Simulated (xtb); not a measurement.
# GFN0-xTB run of BSi2PH8 (SMILES BP[SiH2][SiH3])

What is the vertical singlet–triplet gap of BSi2PH8 at GFN0-xTB? 

Program for the calculation: xtb 6.7.1.

15 further runs of the same task are left out: 15 set aside as unsound or not needed.

**1. Starting point**

The species is BSi2PH8 (12 atoms), meant as a singlet with charge 0. As SMILES, `BP[SiH2][SiH3]`. Geometry: relaxed at GFN2-xTB. This is one conformer, not always the lowest.

Bond lengths: B1–P2 1.826 Å, P2–Si3 2.234 Å, Si3–Si4 2.321 Å, B1–H5 1.168 Å, B1–H6 1.171 Å, P2–H7 1.379 Å, Si3–H8 1.469 Å, Si3–H9 1.476 Å, Si4–H10 1.466 Å, Si4–H11 1.464 Å, Si4–H12 1.465 Å. Some angles: B1–P2–Si3 105.9°, P2–Si3–Si4 108.5°, B1–P2–H7 103.4°, Si3–P2–H7 100.3°, P2–B1–H5 121.3°, P2–B1–H6 117.4°, P2–Si3–H8 103.4°, P2–Si3–H9 110.8°, Si4–Si3–H8 115.0°, Si4–Si3–H9 113.6°.

**2. Energy and forces at GFN0-xTB**

File input.inp:

```
$chrg 0
$spin 0
$end
```

File geom.xyz:

```xyz
12

B     -0.31736     2.77390     0.38916
P      0.73947     1.28423     0.38270
Si    -0.65134    -0.45270     0.17905
Si     0.60002    -2.34385    -0.31641
H     -0.11454     3.66496    -0.33892
H     -1.13415     2.85150     1.22439
H      1.30277     1.29824    -0.87554
H     -1.34323    -0.48831     1.47419
H     -1.70650    -0.16693    -0.81200
H      1.51202    -2.16676    -1.45003
H      1.40952    -2.80682     0.81210
H     -0.29668    -3.44745    -0.66869
```

The run is started by

```
$ xtb --json --grad --input input.inp --gfn0 -- geom.xyz | tee xtb.out
```

Log, shortened:

```text
* xtb version 6.7.1
[...]
[WARNING] Please study the warnings concerning your input carefully
-1- prog_main_parseArguments: The use of '--gfn0' is discouraged, please use '--gfn 0' next time
########################################################################
[...]
          :  # basis functions                  50          :
[...]
          :  # electrons                        24          :
[...]
 Zeroth order Hamiltonian       ...        0 min,  0.001 sec ( 12.030%)
[...]
         ::                     SUMMARY                     ::
         :::::::::::::::::::::::::::::::::::::::::::::::::::::
         :: total energy             -11.827305996655 Eh    ::
         :: gradient norm              0.019681206769 Eh/a0 ::
         :: HOMO-LUMO gap              2.783188734147 eV    ::
         ::.................................................::
         :: H0 energy                -11.910281129470 Eh    ::
         :: repulsion energy           0.136911923562 Eh    ::
         :: electrostat energy        -0.050636187369 Eh    ::
         :: -> Gsolv                   0.000000000000 Eh    ::
         ::    -> Gsasa                0.000000000000 Eh    ::
         ::    -> Gshift               0.000000000000 Eh    ::
         :: dispersion energy         -0.003300603379 Eh    ::
         :: short-range corr.          0.000000000000 Eh    ::
         :: add. restraining           0.000000000000 Eh    ::
         :: total charge              -0.000000000000 e     ::
         :::::::::::::::::::::::::::::::::::::::::::::::::::::
[...]
        12        2.0000           -0.3772296             -10.2649 (HOMO)
        13                         -0.2749493              -7.4818 (LUMO)
[...]
     #   Z          covCN         q      C6AA      α(0)
     1   5 B        2.835    -0.193    42.805    10.659
     2  15 P        2.864     0.039   162.262    22.834
     3  14 Si       3.700     0.319   143.758    22.163
     4  14 Si       3.694     0.370   141.946    22.025
     5   1 H        0.940     0.057     2.227     2.333
     6   1 H        0.939     0.051     2.303     2.373
     7   1 H        0.977    -0.039     3.827     3.057
     8   1 H        0.917    -0.119     6.297     3.925
     9   1 H        0.915    -0.115     6.110     3.866
    10   1 H        0.918    -0.123     6.443     3.970
    11   1 H        0.918    -0.124     6.506     3.989
    12   1 H        0.918    -0.122     6.417     3.962
[...]
     #   Z sym  total        # sym  WBO       # sym  WBO       # sym  WBO
 ---------------------------------------------------------------------------
     1   5 B    2.923 --     2 P    1.067     5 H    0.874     6 H    0.866
     2  15 P    3.177 --     1 B    1.067     3 Si   1.046     7 H    0.939
     3  14 Si   3.993 --     2 P    1.046     4 Si   0.994     8 H    0.852
                             9 H    0.850
     4  14 Si   3.742 --     3 Si   0.994    10 H    0.869    11 H    0.869
                            12 H    0.865
     5   1 H    0.885 --     1 B    0.874
     6   1 H    0.883 --     1 B    0.866
     7   1 H    0.989 --     2 P    0.939
     8   1 H    0.920 --     3 Si   0.852
     9   1 H    0.922 --     3 Si   0.850
    10   1 H    0.912 --     4 Si   0.869
    11   1 H    0.912 --     4 Si   0.869
[...]
          | TOTAL ENERGY              -11.827305996655 Eh   |
          | GRADIENT NORM               0.019681206769 Eh/α |
          | HOMO-LUMO GAP               2.783188734147 eV   |
           -------------------------------------------------
[...]
```

Standard error:

```text
normal termination of xtb
```

It took 0.056 s on 1 thread of Intel Xeon Platinum 8375C at 2.90GHz (Ice Lake), shared host.

**3. The triplet at the same level**

File input.xyz:

```xyz
12

B     -0.31736000     2.77390000     0.38916000
P      0.73947000     1.28423000     0.38270000
Si    -0.65134000    -0.45270000     0.17905000
Si     0.60002000    -2.34385000    -0.31641000
H     -0.11454000     3.66496000    -0.33892000
H     -1.13415000     2.85150000     1.22439000
H      1.30277000     1.29824000    -0.87554000
H     -1.34323000    -0.48831000     1.47419000
H     -1.70650000    -0.16693000    -0.81200000
H      1.51202000    -2.16676000    -1.45003000
H      1.40952000    -2.80682000     0.81210000
H     -0.29668000    -3.44745000    -0.66869000
```

The run is started by

```
$ xtb --grad -u 2 --gfn 0 -- input.xyz > xtb.out
```

Log, shortened:

```text
* xtb version 6.7.1
[...]
          :  # basis functions                  50          :
[...]
          :  # electrons                        24          :
[...]
 Zeroth order Hamiltonian       ...        0 min,  0.001 sec (  9.279%)
[...]
         ::                     SUMMARY                     ::
         :::::::::::::::::::::::::::::::::::::::::::::::::::::
         :: total energy             -11.725025846945 Eh    ::
         :: gradient norm              0.031614851798 Eh/a0 ::
         :: HOMO-LUMO gap              0.535472557885 eV    ::
         ::.................................................::
         :: H0 energy                -11.808000979760 Eh    ::
         :: repulsion energy           0.136911923562 Eh    ::
         :: electrostat energy        -0.050636187369 Eh    ::
         :: -> Gsolv                   0.000000000000 Eh    ::
         ::    -> Gsasa                0.000000000000 Eh    ::
         ::    -> Gshift               0.000000000000 Eh    ::
         :: dispersion energy         -0.003300603379 Eh    ::
         :: short-range corr.          0.000000000000 Eh    ::
         :: add. restraining           0.000000000000 Eh    ::
         :: total charge              -0.000000000000 e     ::
         :::::::::::::::::::::::::::::::::::::::::::::::::::::
[...]
        13        1.0000           -0.2749493              -7.4818 (HOMO)
        14        0.0000           -0.2552711              -6.9463 (LUMO)
[...]
          | TOTAL ENERGY              -11.725025846945 Eh   |
          | GRADIENT NORM               0.031614851798 Eh/α |
          | HOMO-LUMO GAP               0.535472557885 eV   |
           -------------------------------------------------
[...]
```

Standard error:

```text
normal termination of xtb
```

Run time: 0.089 s. Hardware: 1 thread of Intel Xeon Platinum 8375C at 2.90GHz (Ice Lake), shared host.

**4. Results**

Level: GFN0-xTB.

| quantity | value |
| --- | --- |
| singlet: total energy | -11.82731 Eh |
| singlet: dipole moment | 0.94 D |
| singlet: HOMO energy | -10.26 eV |
| singlet: LUMO energy | -7.48 eV |
| singlet: HOMO–LUMO gap | 2.78 eV |
| singlet: dispersion energy | -8.67 kJ/mol |
| singlet: largest force on an atom | 0.609 eV/Å |
| singlet: mean polarisability (D4 model) | 105.2 bohr³ |
| triplet: total energy | -11.72503 Eh |
| triplet: dipole moment | 9.34 D |
| triplet: HOMO energy (partly filled) | -7.48 eV |
| triplet: LUMO energy | -6.95 eV |
| triplet: dispersion energy | -8.67 kJ/mol |
| triplet: largest force on an atom | 0.962 eV/Å |
| triplet: mean polarisability (D4 model) | 105.2 bohr³ |
| vertical energy of the triplet above the singlet | 2.783 eV |

The method runs without spin polarisation, so open shells lack the exchange term that lowers high spin: such gaps come out too high and can have the wrong sign. The largest force (singlet) is 0.61 eV/Å: the shape isn't a stationary point for this species at this level. At this shape the triplet lies 2.78 eV (64 kcal/mol) above the singlet.
